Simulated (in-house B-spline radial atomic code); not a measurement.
# No³⁵⁺: excited configurations in jj coupling

Wanted: excitation energies of No³⁵⁺ as differences of total energies (ΔSCF).

Method: Dirac-Hartree-Fock, average of configuration, Fermi nucleus, basis-set limit. Code: in-house B-spline radial atomic code version 1.

### Step 1. The system

- element: nobelium (Z = 102)
- charge: +35
- electrons: 67
- configuration: 1s2 2s2 2p6 3s2 3p6 3d10 4s2 4p6 4d10 4f14 5s2 5p-2 5p+3
- Hamiltonian: Dirac-Coulomb
- nucleus: Fermi, rms radius 5.899 fm

In configurations, a minus sign after the shell means j = l − 1/2 and a plus sign j = l + 1/2; the count of electrons follows.

Settings, as recorded:

```ini
Z = 102
electrons = 67.0
configuration = 1s2 2s2 2p6 3s2 3p6 3d10 4s2 4p6 4d10 4f14 5s2 5p-2 5p+3
hamiltonian = dirac
method = hf
spin_polarised = False
nucleus = fermi
rms_radius = 5.8989240695087215
mass_number = 259
atomic_mass = 259.100998364
speed_of_light = 137.035999084
```

The reference is known from an earlier run: -36176.176159 hartree in all. Up to eight levels, counted from the top:

```
orbital  occupation  energy (eV)  <r> (bohr)
  4p3/2           4     -2571.98      0.3016
  4d3/2           4     -2246.85      0.2939
  4d5/2           6     -2168.43      0.3042
  4f5/2           6     -1745.52      0.2835
  4f7/2           8     -1723.31      0.2883
  5s1/2           2     -1496.02      0.5145
  5p1/2           2     -1399.18      0.5218
  5p3/2           3     -1259.51      0.5775
```

### Step 2. Configuration 1s2 2s2 2p6 3s2 3p6 3d10 4s2 4p6 4d10 4f-5 4f+8 5s2 5p-1 5p+4 9d-1

Settings: those of step 1 with these lines changed.

```diff
@@ -2,3 +2,3 @@
 electrons = 67.0
-configuration = 1s2 2s2 2p6 3s2 3p6 3d10 4s2 4p6 4d10 4f14 5s2 5p-2 5p+3
+configuration = 1s2 2s2 2p6 3s2 3p6 3d10 4s2 4p6 4d10 4f-5 4f+8 5s2 5p-1 5p+4 9d-1
 hamiltonian = dirac
```

From the run's result record (rounded, not every field):

```text
status: converged
scf [iteration, energy, orbital gradient]:
  - [1, -35865.8381006, 8.79]
  - [2, -36087.2539678, 3.04]
  - [3, -36113.4963183, 0.996]
  - [4, -36116.6499557, 0.32]
  - [5, -36117.0000951, 0.115]
  - [6, -36117.0484502, 0.00223]
  - [7, -36117.0484649, 0.000174]
  - [8, -36117.048465, 1.2e-05]
  - [9, -36117.048465, 1.87e-07]
energy [hartree]: {"total": -36117.048465, "kinetic": 47308.2363674, "nuclear": -93083.4914928, "coulomb": 10171.4993788, "exact_exchange": -513.292718468}
breit [hartree]: {"gaunt": 61.23423, "retardation": -6.340801, "frequency_dependence": -1.667085}
qed [hartree]: {"self_energy": 54.02461, "uehling": -16.02851, "wichmann_kroll": 0.9474871}
recoil [hartree]: 0.04133194
total_with_corrections [hartree]: -36024.8372059
orbitals [hartree, bohr; first row names the columns]:
  - ["name", "occ", "eps", "<r>"]
  - ["1s1/2", 2.0, -5571.4081, 0.01162]
  - ["2s1/2", 2.0, -1127.4337, 0.04782]
  - ["2p1/2", 2.0, -1091.9706, 0.038101]
  - ["2p3/2", 4.0, -853.37916, 0.049748]
  - ["3s1/2", 2.0, -329.30304, 0.12504]
  - ["3p1/2", 2.0, -313.00854, 0.11674]
  - ["3p3/2", 4.0, -255.94706, 0.13732]
  - ["3d3/2", 4.0, -230.978, 0.11781]
  - ["3d5/2", 6.0, -220.34366, 0.12374]
  - ["4s1/2", 2.0, -120.64616, 0.26718]
  - ["4p1/2", 2.0, -112.90378, 0.26408]
  - ["4p3/2", 4.0, -96.799554, 0.29979]
  - ["4d3/2", 4.0, -84.70046, 0.29224]
  - ["4d5/2", 6.0, -81.953022, 0.30236]
  - ["4f5/2", 5.0, -66.463846, 0.28091]
  - ["4f7/2", 8.0, -65.701151, 0.28561]
  - ["5s1/2", 2.0, -56.495032, 0.51021]
  - ["5p1/2", 1.0, -53.015519, 0.51633]
  - ["5p3/2", 4.0, -47.637791, 0.57158]
  - ["9d3/2", 1.0, -10.011605, 2.6247]
sum_r [bohr^k]: {"-1": 912.936, "1": 18.02257, "2": 13.33345}
energy_minus_base [hartree]: 59.1276941
energy_minus_base_with_corrections [hartree]: 59.0564856
```

It took 2.9 s on 1 thread, shared host.

energy_minus_base is the energy less that of the reference run.

### Step 3. 1s2 2s2 2p6 3s2 3p6 3d10 4s2 4p6 4d-4 4d+5 4f14 5s2 5p-1 5p+4 7d+1

Settings: those of step 2 with these lines changed.

```diff
@@ -2,3 +2,3 @@
 electrons = 67.0
-configuration = 1s2 2s2 2p6 3s2 3p6 3d10 4s2 4p6 4d10 4f-5 4f+8 5s2 5p-1 5p+4 9d-1
+configuration = 1s2 2s2 2p6 3s2 3p6 3d10 4s2 4p6 4d-4 4d+5 4f14 5s2 5p-1 5p+4 7d+1
 hamiltonian = dirac
```

Main fields:

```text
status: converged
scf [iteration, energy, orbital gradient]:
  - [1, -35852.8008106, 8.8]
  - [2, -36077.6385499, 3.11]
  - [3, -36105.3234723, 1.01]
  - [4, -36108.610396, 0.324]
  - [5, -36108.9675289, 0.118]
  - [6, -36109.018661, 0.00246]
  - [7, -36109.0186816, 0.000179]
  - [8, -36109.0186816, 1.29e-05]
  - [9, -36109.0186816, 1.66e-07]
energy [hartree]: {"total": -36109.0186817, "kinetic": 47299.7046349, "nuclear": -93093.265019, "coulomb": 10197.0465907, "exact_exchange": -512.504888176}
breit [hartree]: {"gaunt": 61.18458, "retardation": -6.329274, "frequency_dependence": -1.665251}
qed [hartree]: {"self_energy": 54.01807, "uehling": -16.02892, "wichmann_kroll": 0.9475104}
recoil [hartree]: 0.04133148
total_with_corrections [hartree]: -36016.8506371
orbitals [hartree, bohr; first row names the columns]:
  - ["name", "occ", "eps", "<r>"]
  - ["1s1/2", 2.0, -5571.3161, 0.01162]
  - ["2s1/2", 2.0, -1127.2347, 0.047815]
  - ["2p1/2", 2.0, -1091.8269, 0.038097]
  - ["2p3/2", 4.0, -853.14831, 0.04974]
  - ["3s1/2", 2.0, -328.8288, 0.12502]
  - ["3p1/2", 2.0, -312.59467, 0.11672]
  - ["3p3/2", 4.0, -255.44622, 0.13729]
  - ["3d3/2", 4.0, -230.62336, 0.11782]
  - ["3d5/2", 6.0, -219.82168, 0.12384]
  - ["4s1/2", 2.0, -120.15539, 0.26729]
  - ["4p1/2", 2.0, -112.53504, 0.2642]
  - ["4p3/2", 4.0, -96.245535, 0.30005]
  - ["4d3/2", 4.0, -84.428793, 0.29235]
  - ["4d5/2", 5.0, -81.528827, 0.30249]
  - ["4f5/2", 6.0, -66.0562, 0.28133]
  - ["4f7/2", 8.0, -65.14662, 0.28606]
  - ["5s1/2", 2.0, -56.160534, 0.51061]
  - ["5p1/2", 1.0, -52.695366, 0.51667]
  - ["5p3/2", 4.0, -47.31098, 0.57211]
  - ["7d5/2", 1.0, -17.580086, 1.4677]
sum_r [bohr^k]: {"-1": 913.0318, "1": 16.8565, "2": 8.045124}
energy_minus_base [hartree]: 67.1574774
energy_minus_base_with_corrections [hartree]: 67.0430544
```

Run time: 1.4 s. Hardware: 1 thread, shared host.

### Step 4. Run with 1s2 2s2 2p6 3s2 3p6 3d10 4s2 4p6 4d-3 4d+6 4f14 5s2 5p-2 5p+3 8f+1

Settings: those of step 3 with these lines changed.

```diff
@@ -2,3 +2,3 @@
 electrons = 67.0
-configuration = 1s2 2s2 2p6 3s2 3p6 3d10 4s2 4p6 4d-4 4d+5 4f14 5s2 5p-1 5p+4 7d+1
+configuration = 1s2 2s2 2p6 3s2 3p6 3d10 4s2 4p6 4d-3 4d+6 4f14 5s2 5p-2 5p+3 8f+1
 hamiltonian = dirac
```

Main fields:

```text
status: converged
scf [iteration, energy, orbital gradient]:
  - [1, -35849.6674922, 8.99]
  - [2, -36073.5452465, 2.95]
  - [3, -36101.8225033, 1.04]
  - [4, -36105.1663789, 0.351]
  - [5, -36105.5231257, 0.114]
  - [6, -36105.5761206, 0.00267]
  - [7, -36105.5761381, 0.000209]
  - [8, -36105.5761382, 1.37e-05]
  - [9, -36105.5761382, 2.05e-07]
energy [hartree]: {"total": -36105.5761382, "kinetic": 47306.3647865, "nuclear": -93087.041852, "coulomb": 10187.6645966, "exact_exchange": -512.563669261}
breit [hartree]: {"gaunt": 61.18301, "retardation": -6.327383, "frequency_dependence": -1.65682}
qed [hartree]: {"self_energy": 54.02897, "uehling": -16.03486, "wichmann_kroll": 0.9479147}
recoil [hartree]: 0.04126317
total_with_corrections [hartree]: -36013.3940449
orbitals [hartree, bohr; first row names the columns]:
  - ["name", "occ", "eps", "<r>"]
  - ["1s1/2", 2.0, -5571.4601, 0.01162]
  - ["2s1/2", 2.0, -1127.4279, 0.047815]
  - ["2p1/2", 2.0, -1092.0037, 0.038093]
  - ["2p3/2", 4.0, -853.37084, 0.049741]
  - ["3s1/2", 2.0, -328.97607, 0.12502]
  - ["3p1/2", 2.0, -312.7601, 0.1167]
  - ["3p3/2", 4.0, -255.59124, 0.13731]
  - ["3d3/2", 4.0, -230.6933, 0.11795]
  - ["3d5/2", 6.0, -220.02669, 0.1237]
  - ["4s1/2", 2.0, -120.26939, 0.26734]
  - ["4p1/2", 2.0, -112.46886, 0.26383]
  - ["4p3/2", 4.0, -96.455564, 0.30043]
  - ["4d3/2", 3.0, -84.540464, 0.29235]
  - ["4d5/2", 6.0, -81.658034, 0.3026]
  - ["4f5/2", 6.0, -66.046024, 0.28133]
  - ["4f7/2", 8.0, -65.370587, 0.28606]
  - ["5s1/2", 2.0, -56.319177, 0.51031]
  - ["5p1/2", 2.0, -52.725693, 0.5173]
  - ["5p3/2", 3.0, -47.487169, 0.57172]
  - ["8f7/2", 1.0, -11.777431, 2.1327]
sum_r [bohr^k]: {"-1": 912.9709, "1": 17.47687, "2": 10.6948}
energy_minus_base [hartree]: 70.6000209
energy_minus_base_with_corrections [hartree]: 70.4996466
```

Run time: 1.4 s. Hardware: 1 thread, shared host.

### Step 5. 1s2 2s2 2p6 3s2 3p6 3d10 4s2 4p6 4d10 4f14 5s2 5p-1 5p+3 6d+1

Settings: those of step 4 with these lines changed.

```diff
@@ -2,3 +2,3 @@
 electrons = 67.0
-configuration = 1s2 2s2 2p6 3s2 3p6 3d10 4s2 4p6 4d-3 4d+6 4f14 5s2 5p-2 5p+3 8f+1
+configuration = 1s2 2s2 2p6 3s2 3p6 3d10 4s2 4p6 4d10 4f14 5s2 5p-1 5p+3 6d+1
 hamiltonian = dirac
```

Main fields:

```text
status: converged
scf [iteration, energy, orbital gradient]:
  - [1, -35897.5910221, 8.9]
  - [2, -36116.8736571, 3.16]
  - [3, -36146.3023031, 1.04]
  - [4, -36149.6737218, 0.348]
  - [5, -36150.0169294, 0.119]
  - [6, -36150.0712775, 0.00263]
  - [7, -36150.0712962, 0.000144]
  - [8, -36150.0712962, 1.04e-05]
  - [9, -36150.0712962, 1.74e-07]
energy [hartree]: {"total": -36150.0712962, "kinetic": 47335.874882, "nuclear": -93252.0597712, "coulomb": 10282.5740546, "exact_exchange": -516.460461619}
breit [hartree]: {"gaunt": 61.21314, "retardation": -6.333395, "frequency_dependence": -1.658531}
qed [hartree]: {"self_energy": 54.00364, "uehling": -16.02676, "wichmann_kroll": 0.9473703}
recoil [hartree]: 0.04129705
total_with_corrections [hartree]: -36057.8845357
orbitals [hartree, bohr; first row names the columns]:
  - ["name", "occ", "eps", "<r>"]
  - ["1s1/2", 2.0, -5569.7033, 0.01162]
  - ["2s1/2", 2.0, -1125.5619, 0.047817]
  - ["2p1/2", 2.0, -1090.1413, 0.038097]
  - ["2p3/2", 4.0, -851.494, 0.049745]
  - ["3s1/2", 2.0, -327.32708, 0.12506]
  - ["3p1/2", 2.0, -311.07489, 0.11676]
  - ["3p3/2", 4.0, -253.96862, 0.13738]
  - ["3d3/2", 4.0, -229.08626, 0.11788]
  - ["3d5/2", 6.0, -218.35569, 0.12377]
  - ["4s1/2", 2.0, -119.01895, 0.26788]
  - ["4p1/2", 2.0, -111.3429, 0.26481]
  - ["4p3/2", 4.0, -95.264132, 0.30126]
  - ["4d3/2", 4.0, -83.299202, 0.29347]
  - ["4d5/2", 6.0, -80.440232, 0.30381]
  - ["4f5/2", 6.0, -64.892427, 0.28297]
  - ["4f7/2", 8.0, -64.087731, 0.28781]
  - ["5s1/2", 2.0, -55.392546, 0.51282]
  - ["5p1/2", 1.0, -52.017876, 0.51947]
  - ["5p3/2", 3.0, -46.748605, 0.57495]
  - ["6d5/2", 1.0, -25.287362, 1.003]
sum_r [bohr^k]: {"-1": 914.5886, "1": 16.18186, "2": 6.550983}
energy_minus_base [hartree]: 26.1048628
energy_minus_base_with_corrections [hartree]: 26.0091559
```

Wall time 1.4 s (1 thread, shared host).

### Step 6. Run with 1s2 2s2 2p6 3s2 3p6 3d10 4s2 4p6 4d10 4f-5 4f+8 5s2 5p-1 5p+4 8d+1

Settings: those of step 5 with these lines changed.

```diff
@@ -2,3 +2,3 @@
 electrons = 67.0
-configuration = 1s2 2s2 2p6 3s2 3p6 3d10 4s2 4p6 4d10 4f14 5s2 5p-1 5p+3 6d+1
+configuration = 1s2 2s2 2p6 3s2 3p6 3d10 4s2 4p6 4d10 4f-5 4f+8 5s2 5p-1 5p+4 8d+1
 hamiltonian = dirac
```

Main fields:

```text
status: converged
scf [iteration, energy, orbital gradient]:
  - [1, -35868.946566, 8.79]
  - [2, -36090.0041128, 3.04]
  - [3, -36116.4034023, 0.994]
  - [4, -36119.5672462, 0.319]
  - [5, -36119.9165735, 0.115]
  - [6, -36119.9652771, 0.00223]
  - [7, -36119.9652921, 0.000173]
  - [8, -36119.9652922, 1.18e-05]
  - [9, -36119.9652922, 1.74e-07]
energy [hartree]: {"total": -36119.9652922, "kinetic": 47310.9168745, "nuclear": -93097.9867211, "coulomb": 10180.4305744, "exact_exchange": -513.326019909}
breit [hartree]: {"gaunt": 61.23456, "retardation": -6.341187, "frequency_dependence": -1.667173}
qed [hartree]: {"self_energy": 54.02475, "uehling": -16.02847, "wichmann_kroll": 0.9474845}
recoil [hartree]: 0.04133345
total_with_corrections [hartree]: -36027.7539999
orbitals [hartree, bohr; first row names the columns]:
  - ["name", "occ", "eps", "<r>"]
  - ["1s1/2", 2.0, -5571.2654, 0.01162]
  - ["2s1/2", 2.0, -1127.2906, 0.04782]
  - ["2p1/2", 2.0, -1091.8249, 0.038101]
  - ["2p3/2", 4.0, -853.23789, 0.049748]
  - ["3s1/2", 2.0, -329.16364, 0.12504]
  - ["3p1/2", 2.0, -312.86801, 0.11674]
  - ["3p3/2", 4.0, -255.80875, 0.13732]
  - ["3d3/2", 4.0, -230.83561, 0.11781]
  - ["3d5/2", 6.0, -220.20589, 0.12374]
  - ["4s1/2", 2.0, -120.51288, 0.26719]
  - ["4p1/2", 2.0, -112.76886, 0.26409]
  - ["4p3/2", 4.0, -96.667953, 0.2998]
  - ["4d3/2", 4.0, -84.565411, 0.29226]
  - ["4d5/2", 6.0, -81.823155, 0.30237]
  - ["4f5/2", 5.0, -66.329971, 0.28094]
  - ["4f7/2", 8.0, -65.569191, 0.28564]
  - ["5s1/2", 2.0, -56.371678, 0.51027]
  - ["5p1/2", 1.0, -52.890158, 0.51643]
  - ["5p3/2", 4.0, -47.517498, 0.57167]
  - ["8d5/2", 1.0, -12.928587, 2.0178]
sum_r [bohr^k]: {"-1": 913.0781, "1": 17.4169, "2": 10.19108}
energy_minus_base [hartree]: 56.2108669
energy_minus_base_with_corrections [hartree]: 56.1396916
```

It took 1.7 s on 1 thread, shared host.

### Step 7. 1s2 2s2 2p6 3s2 3p6 3d10 4s2 4p6 4d10 4f14 5s2 5p-1 5p+4

Settings: those of step 6 with these lines changed.

```diff
@@ -2,3 +2,3 @@
 electrons = 67.0
-configuration = 1s2 2s2 2p6 3s2 3p6 3d10 4s2 4p6 4d10 4f-5 4f+8 5s2 5p-1 5p+4 8d+1
+configuration = 1s2 2s2 2p6 3s2 3p6 3d10 4s2 4p6 4d10 4f14 5s2 5p-1 5p+4
 hamiltonian = dirac
```

Main fields:

```text
status: converged
scf [iteration, energy, orbital gradient]:
  - [1, -35920.3797561, 8.69]
  - [2, -36138.3497537, 3.14]
  - [3, -36167.3467429, 1.0]
  - [4, -36170.6932305, 0.316]
  - [5, -36171.0404349, 0.119]
  - [6, -36171.0937179, 0.00236]
  - [7, -36171.093734, 0.000182]
  - [8, -36171.0937341, 1.32e-05]
  - [9, -36171.0937341, 1.81e-07]
energy [hartree]: {"total": -36171.0937341, "kinetic": 47358.7407908, "nuclear": -93337.7869011, "coulomb": 10326.9442885, "exact_exchange": -518.991912351}
breit [hartree]: {"gaunt": 61.26113, "retardation": -6.34194, "frequency_dependence": -1.665241}
qed [hartree]: {"self_energy": 54.01119, "uehling": -16.02597, "wichmann_kroll": 0.9473381}
recoil [hartree]: 0.04131865
total_with_corrections [hartree]: -36078.8659109
orbitals [hartree, bohr; first row names the columns]:
  - ["name", "occ", "eps", "<r>"]
  - ["1s1/2", 2.0, -5568.8777, 0.01162]
  - ["2s1/2", 2.0, -1124.8185, 0.047818]
  - ["2p1/2", 2.0, -1089.3761, 0.038099]
  - ["2p3/2", 4.0, -850.75867, 0.049746]
  - ["3s1/2", 2.0, -326.64939, 0.12506]
  - ["3p1/2", 2.0, -310.38572, 0.11677]
  - ["3p3/2", 4.0, -253.30265, 0.13737]
  - ["3d3/2", 4.0, -228.40025, 0.1179]
  - ["3d5/2", 6.0, -217.67022, 0.12379]
  - ["4s1/2", 2.0, -118.4097, 0.26793]
  - ["4p1/2", 2.0, -110.71835, 0.2649]
  - ["4p3/2", 4.0, -94.678519, 0.30104]
  - ["4d3/2", 4.0, -82.684975, 0.29369]
  - ["4d5/2", 6.0, -79.830685, 0.30411]
  - ["4f5/2", 6.0, -64.272318, 0.28331]
  - ["4f7/2", 8.0, -63.470553, 0.28819]
  - ["5s1/2", 2.0, -55.036197, 0.51455]
  - ["5p1/2", 1.0, -51.582613, 0.52117]
  - ["5p3/2", 4.0, -46.327836, 0.57752]
sum_r [bohr^k]: {"-1": 915.429, "1": 15.77647, "2": 5.818427}
energy_minus_base [hartree]: 5.08242498
energy_minus_base_with_corrections [hartree]: 5.02778058
```

Wall time 1.8 s (1 thread, shared host).

### Step 8. All configurations in order

| net move | configuration | energy above the reference (eV) | with Breit, QED, recoil (eV) | largest <r> (bohr) |
| --- | --- | --- | --- | --- |
| 5p1/2 → 5p3/2 | 1s2 2s2 2p6 3s2 3p6 3d10 4s2 4p6 4d10 4f14 5s2 5p-1 5p+4 | 138.30 | 136.81 | 0.578 |
| 5p1/2 → 6d5/2 | 1s2 2s2 2p6 3s2 3p6 3d10 4s2 4p6 4d10 4f14 5s2 5p-1 5p+3 6d+1 | 710.35 | 707.75 | 1.00 |
| 4f5/2, 5p1/2 → 5p3/2, 8d5/2 | 1s2 2s2 2p6 3s2 3p6 3d10 4s2 4p6 4d10 4f-5 4f+8 5s2 5p-1 5p+4 8d+1 | 1529.58 | 1527.64 | 2.02 |
| 4f5/2, 5p1/2 → 5p3/2, 9d3/2 | 1s2 2s2 2p6 3s2 3p6 3d10 4s2 4p6 4d10 4f-5 4f+8 5s2 5p-1 5p+4 9d-1 | 1608.95 | 1607.01 | 2.62 |
| 4d5/2, 5p1/2 → 5p3/2, 7d5/2 | 1s2 2s2 2p6 3s2 3p6 3d10 4s2 4p6 4d-4 4d+5 4f14 5s2 5p-1 5p+4 7d+1 | 1827.45 | 1824.33 | 1.47 |
| 4d3/2 → 8f7/2 | 1s2 2s2 2p6 3s2 3p6 3d10 4s2 4p6 4d-3 4d+6 4f14 5s2 5p-2 5p+3 8f+1 | 1921.12 | 1918.39 | 2.13 |

What this shows: The energies run from 138.30 eV (5p1/2 → 5p3/2) to 1921.12 eV (4d3/2 → 8f7/2). Koopmans' estimate of the ionisation threshold is 1259.51 eV; 4 configurations exceed it by over 2 % and could autoionise. Two partly filled shells share a symmetry and can mix in the average, which may lower the energy, for: 4d5/2, 5p1/2 → 5p3/2, 7d5/2. These are averages over configurations, without correlation, not spectroscopic levels.
